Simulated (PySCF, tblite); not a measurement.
# C5H15B2NO: geometry, infrared bands and NMR shifts

Aim: predict the infrared bands and NMR shifts of C5H15B2NO (`CB[C@H](COC)B(C)N`).

Programs: tblite 0.8.0 and PySCF 2.14.0, with density-fitted response routines of our own. Each step states its level of theory. These are calculated values for one molecule in the gas phase, unless marked as measured. Atoms are numbered from 0 throughout.

### Step 1. Starting geometry

24 atoms, charge 0, multiplicity 1; geometry from: force field or distance geometry start.

Bonds of the start (Å): C0–B1 1.58, B1–C2 1.62, C2–C3 1.53, C3–O4 1.43, O4–C5 1.41, C2–B6 1.61, B6–C7 1.58, B6–N8 1.53, C0–H9 1.11, C0–H10 1.10, C0–H11 1.12, B1–H12 1.16, C2–H13 1.11, C3–H14 1.11, C3–H15 1.11, C5–H16 1.10, C5–H17 1.11, C5–H18 1.11, C7–H19 1.11, C7–H20 1.11, C7–H21 1.11, N8–H22 1.06, N8–H23 1.03.

### Step 2. Relaxing the molecule with GFN2-xTB

What the job is given:

```
{"job": {"kind": "relax", "xc": "GFN2-xTB", "basis": "xTB"}, "charge": 0, "multiplicity": 1}
C     -1.203000     2.936500     0.419000
B     -0.889900     1.614500    -0.394200
C     -0.091600     0.402200     0.321100
C      1.192000     0.085700    -0.450400
O      1.898500    -0.939600     0.248400
C      3.056500    -1.270600    -0.487600
B     -1.074200    -0.864400     0.439200
C     -1.575800    -1.645600    -0.845200
N     -1.521000    -1.342600     1.819800
H     -1.765800     3.644800    -0.230900
H     -0.268400     3.409100     0.755100
H     -1.841000     2.690600     1.304400
H     -1.239400     1.511000    -1.499500
H      0.175400     0.729900     1.342700
H      0.940400    -0.229700    -1.480400
H      1.812800     1.003300    -0.479100
H      2.806200    -1.684700    -1.480500
H      3.735300    -0.397100    -0.591900
H      3.614800    -2.049100     0.079300
H     -0.710100    -2.073800    -1.389500
H     -2.139100    -0.951700    -1.511800
H     -2.257800    -2.474900    -0.545700
H     -1.994800    -0.524800     2.294900
H     -0.671700    -1.559200     2.370200
```

The run is started by

```bash
> OMP_NUM_THREADS=1 python probes_run.py task.json out
```

This one command runs all jobs of the session in turn.

The log of the run:

```text
step      E/eV     max force
  0    -755.42969    1.625
  1    -755.60876    0.919
  2    -755.68442    0.432
  3    -755.69880    0.362
  4    -755.70944    0.159
  5    -755.71249    0.159
  6    -755.71721    0.151
  7    -755.72035    0.171
  8    -755.72425    0.121
  9    -755.72761    0.121
 10    -755.73112    0.132
 11    -755.73454    0.154
 12    -755.73840    0.165
 13    -755.74312    0.169
 14    -755.74987    0.229
 15    -755.76081    0.303
 16    -755.77933    0.572
 17    -755.80942    0.834
 18    -755.87419    0.802
 19    -755.95305    1.509
 20    -755.84475    2.932
 21    -755.94635    3.027
 22    -756.09845    1.788
 23    -756.25300    0.655
 24    -756.31827    0.666
 25    -756.41135    1.741
 26    -756.48322    0.697
 27    -756.53400    0.487
 28    -756.56251    0.791
 29    -756.58490    0.525
 30    -756.60481    0.289
 31    -756.62521    0.321
 32    -756.63828    0.264
 33    -756.65175    0.149
 34    -756.65724    0.164
 35    -756.66170    0.115
 36    -756.66534    0.170
 37    -756.66892    0.138
 38    -756.67211    0.189
 39    -756.67484    0.126
 40    -756.67735    0.145
 41    -756.67977    0.112
 42    -756.68203    0.094
 43    -756.68399    0.077
 44    -756.68541    0.067
 45    -756.68657    0.056
 46    -756.68782    0.073
 47    -756.68931    0.095
 48    -756.69089    0.100
 49    -756.69234    0.082
 50    -756.69369    0.076
 51    -756.69514    0.086
 52    -756.69672    0.098
 53    -756.69820    0.105
 54    -756.69933    0.079
 55    -756.70018    0.071
 56    -756.70100    0.063
 57    -756.70189    0.075
 58    -756.70272    0.062
 59    -756.70345    0.054
 60    -756.70413    0.053
 61    -756.70485    0.056
 62    -756.70561    0.067
 63    -756.70634    0.064
 64    -756.70714    0.062
 65    -756.70831    0.075
 66    -756.71017    0.102
 67    -756.71268    0.113
 68    -756.71522    0.112
 69    -756.71735    0.097
 70    -756.71893    0.081
 71    -756.72026    0.078
 72    -756.72164    0.069
 73    -756.72293    0.081
 74    -756.72423    0.104
 75    -756.72572    0.109
 76    -756.72716    0.110
 77    -756.72843    0.087
 78    -756.72967    0.051
 79    -756.73052    0.090
 80    -756.73093    0.046
 81    -756.73152    0.047
 82    -756.73207    0.054
 83    -756.73271    0.052
 84    -756.73348    0.054
 85    -756.73417    0.050
 86    -756.73481    0.049
 87    -756.73547    0.050
 88    -756.73609    0.050
 89    -756.73657    0.047
 90    -756.73699    0.043
 91    -756.73750    0.049
 92    -756.73821    0.055
 93    -756.73896    0.054
 94    -756.73955    0.058
 95    -756.73991    0.062
 96    -756.74026    0.057
 97    -756.74077    0.051
 98    -756.74142    0.050
 99    -756.74203    0.050
100    -756.74248    0.046
101    -756.74277    0.080
102    -756.74314    0.044
103    -756.74344    0.022
104    -756.74360    0.027
105    -756.74370    0.031
106    -756.74381    0.030
107    -756.74394    0.023
108    -756.74405    0.023
109    -756.74414    0.020
110    -756.74424    0.020
111    -756.74434    0.022
112    -756.74444    0.019
113    -756.74453    0.020
114    -756.74462    0.016
115    -756.74468    0.014
116    -756.74473    0.015
117    -756.74478    0.014
118    -756.74482    0.015
119    -756.74488    0.015
120    -756.74495    0.024
121    -756.74505    0.031
122    -756.74518    0.030
123    -756.74532    0.025
124    -756.74545    0.021
125    -756.74554    0.021
126    -756.74562    0.022
127    -756.74573    0.029
128    -756.74588    0.034
129    -756.74604    0.028
130    -756.74619    0.025
131    -756.74637    0.028
132    -756.74660    0.038
133    -756.74691    0.041
134    -756.74720    0.029
135    -756.74741    0.030
136    -756.74764    0.037
137    -756.74791    0.039
138    -756.74819    0.034
139    -756.74835    0.029
140    -756.74843    0.016
141    -756.74847    0.020
142    -756.74854    0.024
143    -756.74859    0.024
144    -756.74865    0.023
145    -756.74873    0.027
146    -756.74884    0.025
147    -756.74897    0.021
148    -756.74910    0.021
149    -756.74921    0.028
150    -756.74926    0.036
151    -756.74941    0.018
152    -756.74951    0.021
153    -756.74960    0.014
154    -756.74965    0.014
155    -756.74969    0.012
156    -756.74972    0.011
157    -756.74974    0.009
```

The steps of the relaxation: (not every step is listed)

| step | energy from step 0 (eV) | largest force (eV/Å) |
| --- | --- | --- |
| 0 | 0.0000 | 1.6253 |
| 1 | -0.1791 | 0.9193 |
| 2 | -0.2547 | 0.4317 |
| 3 | -0.2691 | 0.3621 |
| 4 | -0.2797 | 0.1591 |
| 5 | -0.2828 | 0.1590 |
| 6 | -0.2875 | 0.1505 |
| 7 | -0.2907 | 0.1711 |
| 8 | -0.2946 | 0.1206 |
| 22 | -0.6688 | 1.7879 |
| 36 | -1.2356 | 0.1699 |
| 50 | -1.2640 | 0.0757 |
| 64 | -1.2774 | 0.0618 |
| 78 | -1.3000 | 0.0514 |
| 92 | -1.3085 | 0.0550 |
| 106 | -1.3141 | 0.0303 |
| 120 | -1.3153 | 0.0240 |
| 134 | -1.3175 | 0.0290 |
| 148 | -1.3194 | 0.0210 |
| 152 | -1.3198 | 0.0212 |
| 153 | -1.3199 | 0.0136 |
| 154 | -1.3200 | 0.0140 |
| 155 | -1.3200 | 0.0124 |
| 156 | -1.3200 | 0.0107 |
| 157 | -1.3200 | 0.0091 |

Distances of close pairs at the start and the end, largest changes first:

| bond | before (Å) | after (Å) | change (Å) |
| --- | --- | --- | --- |
| B6–N8 | 1.528 | 1.383 | -0.145 |
| B1–C2 | 1.618 | 1.562 | -0.056 |
| N8–H22 | 1.058 | 1.006 | -0.052 |
| C0–H11 | 1.119 | 1.087 | -0.032 |
| N8–H23 | 1.035 | 1.006 | -0.029 |
| C7–H20 | 1.115 | 1.088 | -0.027 |
| C7–H21 | 1.115 | 1.088 | -0.026 |
| C0–H9 | 1.114 | 1.089 | -0.025 |

The end geometry stands in the next job.

### Step 3. Vibrational analysis with GFN2-xTB

What the job is given:

```
{"job": {"kind": "ir", "xc": "GFN2-xTB", "basis": "xTB"}, "charge": 0, "multiplicity": 1}
C     -1.610793     2.681466     0.569296
B     -0.692596     1.771693    -0.332059
C      0.133944     0.599732     0.287896
C      1.329963     0.136217    -0.543073
O      1.937408    -0.968434     0.104167
C      3.011506    -1.504920    -0.613609
B     -0.925059    -0.606125     0.491831
C     -1.311819    -1.578123    -0.699563
N     -1.506801    -0.772169     1.735129
H     -2.639356     2.669819     0.210618
H     -1.289707     3.721041     0.505660
H     -1.623249     2.405912     1.620396
H     -0.672631     1.965133    -1.490679
H      0.510282     0.858322     1.280936
H      1.010699    -0.154927    -1.554024
H      2.071592     0.946569    -0.646176
H      2.690605    -1.879815    -1.595368
H      3.802733    -0.759017    -0.771519
H      3.406419    -2.330178    -0.023093
H     -0.502205    -2.280264    -0.888737
H     -1.480372    -1.035898    -1.627085
H     -2.203278    -2.167301    -0.492653
H     -1.286333    -0.201944     2.534229
H     -2.172688    -1.497024     1.945036
```

The log of the run:

```text
mode    cm-1     km/mol
  1      33.4      2.22
  2      52.9      1.83
  3      63.3      0.18
  4      80.7      0.78
  5      93.9      7.02
  6     115.4      3.92
  7     120.5      0.14
  8     148.8      0.47
  9     204.4      0.59
 10     239.6      3.29
 11     289.3      0.37
 12     312.7      0.90
 13     343.5      0.75
 14     366.2      1.40
 15     417.3      1.53
 16     516.5      0.29
 17     552.0      3.30
 18     603.3    180.44
 19     624.0      4.81
 20     684.3      4.37
 21     802.1      3.46
 22     826.7     51.01
 23     830.6     33.67
 24     864.1     56.76
 25     881.6     22.81
 26     955.5      1.21
 27     985.5      3.42
 28    1002.6     30.82
 29    1019.6     85.08
 30    1074.6    119.55
 31    1078.1     70.02
 32    1110.3     99.93
 33    1135.3     25.88
 34    1148.0    249.94
 35    1165.5     59.75
 36    1186.2     79.84
 37    1223.0     58.72
 38    1302.3     24.57
 39    1347.7     32.73
 40    1380.9     93.15
 41    1384.2     24.74
 42    1391.7     99.92
 43    1408.4      1.03
 44    1472.4      3.60
 45    1489.8      0.87
 46    1493.4      3.98
 47    1497.3      2.56
 48    1498.4      1.24
 49    1502.5      1.09
 50    1512.3      1.77
 51    1540.9    125.47
 52    2597.6    151.06
 53    2814.8     91.64
 54    2870.8     71.39
 55    2875.9     45.52
 56    2900.1     79.67
 57    2947.7     53.96
 58    3000.1     30.65
 59    3015.9     26.47
 60    3017.1     35.91
 61    3018.4     54.50
 62    3024.9     40.32
 63    3036.8     20.18
 64    3039.9     44.54
 65    3479.3      0.01
 66    3516.6      2.05
```

The strongest bands and the atoms that carry them (share of the mass-weighted mode):

| cm⁻¹ | km/mol | atoms |
| --- | --- | --- |
| 603 | 180.4 | H22 45 %, H23 31 %, N8 22 % |
| 1075 | 119.5 | H13 51 %, C2 11 %, B1 10 % |
| 1110 | 99.9 | O4 49 %, C5 26 %, C3 17 % |
| 1148 | 249.9 | B6 36 % |
| 1381 | 93.2 | B6 21 %, H10 14 %, H9 12 % |
| 1392 | 99.9 | B6 20 %, H19 19 %, H20 16 %, C7 16 % |
| 1541 | 125.5 | H23 36 %, H22 36 %, N8 19 % |
| 2598 | 151.1 | H12 92 % |

### Step 4. NMR shieldings: PBE0/pcSseg-1

Same as in step 3 but for these lines:

```diff
@@ -1,2 +1,2 @@
-{"job": {"kind": "ir", "xc": "GFN2-xTB", "basis": "xTB"}, "charge": 0, "multiplicity": 1}
+{"job": {"kind": "nmr", "xc": "PBE0", "basis": "pcSseg-1"}, "charge": 0, "multiplicity": 1}
 C     -1.610793     2.681466     0.569296
```

Method: GIAO PBE0/pcSseg-1 NMR shielding, non-relativistic, gas phase.

The log of the run:

```text
coarse grid: 19056 points
cycle   1  E = -378.5884723082  dE =  8.055e-01  |g| = 7.582e-01  |ddm| = 4.116e+00
cycle   2  E = -378.5125822833  dE =  7.589e-02  |g| = 9.908e-01  |ddm| = 1.569e+00
cycle   3  E = -378.7167228216  dE = -2.041e-01  |g| = 1.285e-01  |ddm| = 9.822e-01
cycle   4  E = -378.7196086309  dE = -2.886e-03  |g| = 3.894e-02  |ddm| = 1.213e-01
cycle   5  E = -378.7199259371  dE = -3.173e-04  |g| = 6.500e-03  |ddm| = 3.630e-02
cycle   6  E = -378.7199346658  dE = -8.729e-06  |g| = 2.637e-03  |ddm| = 8.486e-03
final grid: 181240 points
cycle   7  E = -378.7776062126  dE = -5.529e-05  |g| = 1.478e-02  |ddm| = 3.716e-02
cycle   8  E = -378.7775743425  dE =  3.187e-05  |g| = 1.990e-02  |ddm| = 2.457e-02
cycle   9  E = -378.7776511989  dE = -7.686e-05  |g| = 1.819e-03  |ddm| = 1.396e-02
cycle  10  E = -378.7776519048  dE = -7.059e-07  |g| = 1.715e-04  |ddm| = 1.743e-03
cycle  11  E = -378.7776519094  dE = -4.574e-09  |g| = 9.602e-05  |ddm| = 2.414e-04
cycle  12  E = -378.7776519115  dE = -2.065e-09  |g| = 2.202e-05  |ddm| = 8.649e-05
cycle  13  E = -378.7776519116  dE = -1.032e-10  |g| = 5.742e-06  |ddm| = 2.288e-05
converged SCF energy = -378.7776519116

GIAO shielding tensors (ppm)
atom      isotropic    diamagn.    paramagn.     s11        s22        s33       span
  0 C      170.941     252.012     -81.071    148.201    181.666    182.957     34.757
  1 B       15.529     191.914    -176.384    -60.238    -17.087    123.913    184.151
  2 C      126.152     256.941    -130.789     77.777    142.838    157.841     80.064
  3 C      107.583     249.029    -141.445     70.321     91.460    160.969     90.648
  4 O      300.923     401.091    -100.168    267.171    311.335    324.264     57.093
  5 C      126.247     242.119    -115.871     95.194     99.459    184.090     88.896
  6 B       57.285     194.251    -136.967     23.580     35.356    112.918     89.338
  7 C      181.656     253.912     -72.256    168.851    181.527    194.589     25.737
  8 N      154.617     317.253    -162.636     70.767    188.539    204.546    133.779
  9 H       30.855      29.196       1.659     27.532     28.657     36.376      8.844
 10 H       30.872      28.430       2.443     26.974     28.453     37.190     10.216
 11 H       30.651      32.824      -2.173     27.120     31.292     33.541      6.421
 12 H       24.111      31.852      -7.741     17.266     26.690     28.378     11.112
 13 H       29.235      36.636      -7.401     25.323     30.657     31.724      6.400
 14 H       27.694      34.989      -7.295     25.184     27.252     30.645      5.461
 15 H       27.926      33.043      -5.116     24.302     27.848     31.629      7.327
 16 H       28.391      29.013      -0.622     24.296     26.637     34.241      9.945
 17 H       28.404      27.985       0.419     24.560     25.874     34.779     10.219
 18 H       27.899      28.122      -0.223     23.825     25.274     34.597     10.772
 19 H       31.110      32.554      -1.444     26.524     30.352     36.454      9.930
 20 H       31.487      33.084      -1.596     27.257     30.663     36.543      9.286
 21 H       31.799      31.301       0.498     27.645     29.744     38.007     10.362
 22 H       27.718      33.259      -5.541     23.169     25.554     34.429     11.260
 23 H       27.826      31.118      -3.292     22.770     25.027     35.682     12.913
```

It took 53 s on 1 thread of Arm Neoverse V2, shared host; peak memory 1.1 GiB.

The references, computed at this level on geometries of the same kind, shield at (ppm): ¹H TMS 31.72, ¹³C TMS 186.9, ¹⁵N NH3 267.7, ¹⁷O H2O 336.1, ¹¹B BF3·OEt2 100.1. Their shielding less the atom's gives the shift. The references are single molecules in the gas phase, so shifts against H2O, NH3, PH3, H3PO4 or CFCl3 are not on the usual liquid scales and can be off by tens of ppm. Atoms listed in one row are averaged.

| atoms | environment | σ (ppm) | δ (ppm) | δ scaled to CDCl3 |
| --- | --- | --- | --- | --- |
| C3 | sp3 CH2 bonded to O | 107.6 | 79.3 | 75.5 |
| C2 | sp3 CH bonded to 2 B | 126.2 | 60.8 | 57.4 |
| C5 | methyl carbon bonded to O | 126.2 | 60.7 | 57.3 |
| C0 | methyl carbon bonded to B | 170.9 | 16.0 | 13.7 |
| C7 | methyl carbon bonded to B | 181.7 | 5.3 | 3.2 |
| H12 | hydrogen on a boron bonded to 2 C | 24.11 | 7.61 | – |
| H14 | hydrogen on an sp3 CH2 bonded to O | 27.69 | 4.02 | 3.90 |
| H22, H23 | hydrogen on a nitrogen bonded to B | 27.77 | 3.95 | – |
| H15 | hydrogen on an sp3 CH2 bonded to O | 27.93 | 3.79 | 3.68 |
| H16, H17, H18 | hydrogen on a methyl carbon bonded to O | 28.23 | 3.49 | 3.39 |
| H13 | hydrogen on an sp3 CH bonded to 2 B | 29.23 | 2.48 | 2.45 |
| H9, H10, H11 | hydrogen on a methyl carbon bonded to B | 30.79 | 0.92 | 0.98 |
| H19, H20, H21 | hydrogen on a methyl carbon bonded to B | 31.47 | 0.25 | 0.34 |
| B1 | boron bonded to 2 C, H | 15.5 | 84.5 | – |
| B6 | boron bonded to 2 C, N | 57.3 | 42.8 | – |
| O4 | ether oxygen | 300.9 | 35.2 | – |
| N8 | nitrogen bonded to B, 2 H | 154.6 | 113.1 | – |

The scaled column applies a straight-line fit of computed shieldings to shifts measured in CDCl3 (root-mean-square error 0.16 ppm for H, 1.9 ppm for C).

Charges from the same density, by scheme (e):

| atoms | Mulliken | IAO | Hirshfeld | ESP fit |
| --- | --- | --- | --- | --- |
| C0 | -0.51 | -0.57 | -0.20 | -0.73 |
| B1 | 0.32 | 0.19 | 0.17 | 0.62 |
| C2 | -0.63 | -0.38 | -0.17 | -0.51 |
| C3 | 0.11 | -0.03 | 0.00 | 0.09 |
| O4 | -0.52 | -0.39 | -0.14 | -0.30 |
| C5 | -0.02 | -0.20 | -0.04 | -0.18 |
| B6 | 0.48 | 0.30 | 0.18 | 0.69 |
| C7 | -0.51 | -0.58 | -0.20 | -0.68 |
| N8 | -0.43 | -0.53 | -0.23 | -1.06 |

Mayer bond orders: C0–B1 1.06, B1–C2 1.00, C2–C3 1.05, C3–O4 0.91, O4–C5 0.94, C2–B6 0.86, B6–C7 1.02, B6–N8 1.38.

The fields below are evaluated on a grid from the run's orbitals.

Frontier orbitals at PBE0/pcSseg-1, with the share of their density that lies nearest to each atom:

| orbital | energy (eV) | lies on |
| --- | --- | --- |
| HOMO | -7.13 | O4 60 %; H14, H15 about 8 % each; H16, H17 about 7 % each |
| LUMO | -0.76 | B1 46 %; H12 12 %; B6 11 % |

ELF in a plane through or near 7 of the atoms.

Ten even steps from '0' (0.00) to '9' (1.00):
```
0000000000000000000000000000
0000000000000000000000000000
0000000000000000000000000000
0000000000000000000000000000
0000000000575000001799500000
0000079401999100003999900000
0000599911999102124899700000
0000399920687448557225200000
0000045344623828747445300000
0000154267755635623453200000
0000146337710798510000000000
0000011014300311341000000000
0000000000001512776200000000
0000000000121432344300000000
0000000000110000011000000000
0000000000000000000000000000
0000000000000000000000000000
0000000000000000000000000000
0000000000000000000000000000
0000000000000000000000000000
```
The map spans 13.2 Å across and 11.0 Å up, centred on the molecule. Atoms in the plane (x, y in Å): C0 (2.9, 1.2), C2 (0.3, 0.5), C5 (-3.4, 0.5), B6 (0.5, -1.1), H10 (3.3, 2.3), H15 (-1.2, 2.0), H17 (-3.6, 1.6).

On the surface of density 0.002 e/bohr³ the electrostatic potential runs from -1.54 V near O4 to 1.54 V near H23.

### Step 5. Results

```
                                                              quantity                                               value
                             strongest single infrared mode (GFN2-xTB)                               1148 cm⁻¹, 250 km/mol
                                          zero-point energy (GFN2-xTB)                                      126.6 kcal/mol
                                ¹³C shifts against TMS (PBE0/pcSseg-1)                     79.3, 60.8, 60.7, 16.0, 5.3 ppm
¹H shifts against TMS (PBE0/pcSseg-1, means over atoms taken as alike)  7.61, 4.02, 3.95, 3.79, 3.49, 2.48, 0.92, 0.25 ppm
                           ¹¹B shifts against BF3·OEt2 (PBE0/pcSseg-1)                                      84.5, 42.8 ppm
                                ¹⁷O shifts against H2O (PBE0/pcSseg-1)                                            35.2 ppm
                                ¹⁵N shifts against NH3 (PBE0/pcSseg-1)                                           113.1 ppm
                                 surface potential, least and greatest                                  -1.54 V and 1.54 V
```

**Reading.** Over 157 steps the energy fell by 1.320 eV; of the close pairs, B6–N8 changed most, 1.528 to 1.383 Å. All 66 modes are real, so the xTB geometry is a minimum. The strongest single mode, at 1148 cm⁻¹, is spread over many atoms; the largest shares are those of B6. GFN2-xTB is a fitted tight-binding method: band positions and strengths are rough. Its intensities can rank the bands wrongly. At PBE0/pcSseg-1: The widest tensor belongs to B1: span 184 ppm, with a paramagnetic part of -176 ppm. By nearest atom (PBE0/pcSseg-1), the HOMO sits on O4 60 %; H14, H15 about 8 % each and the LUMO on B1 46 %; H12 12 %.
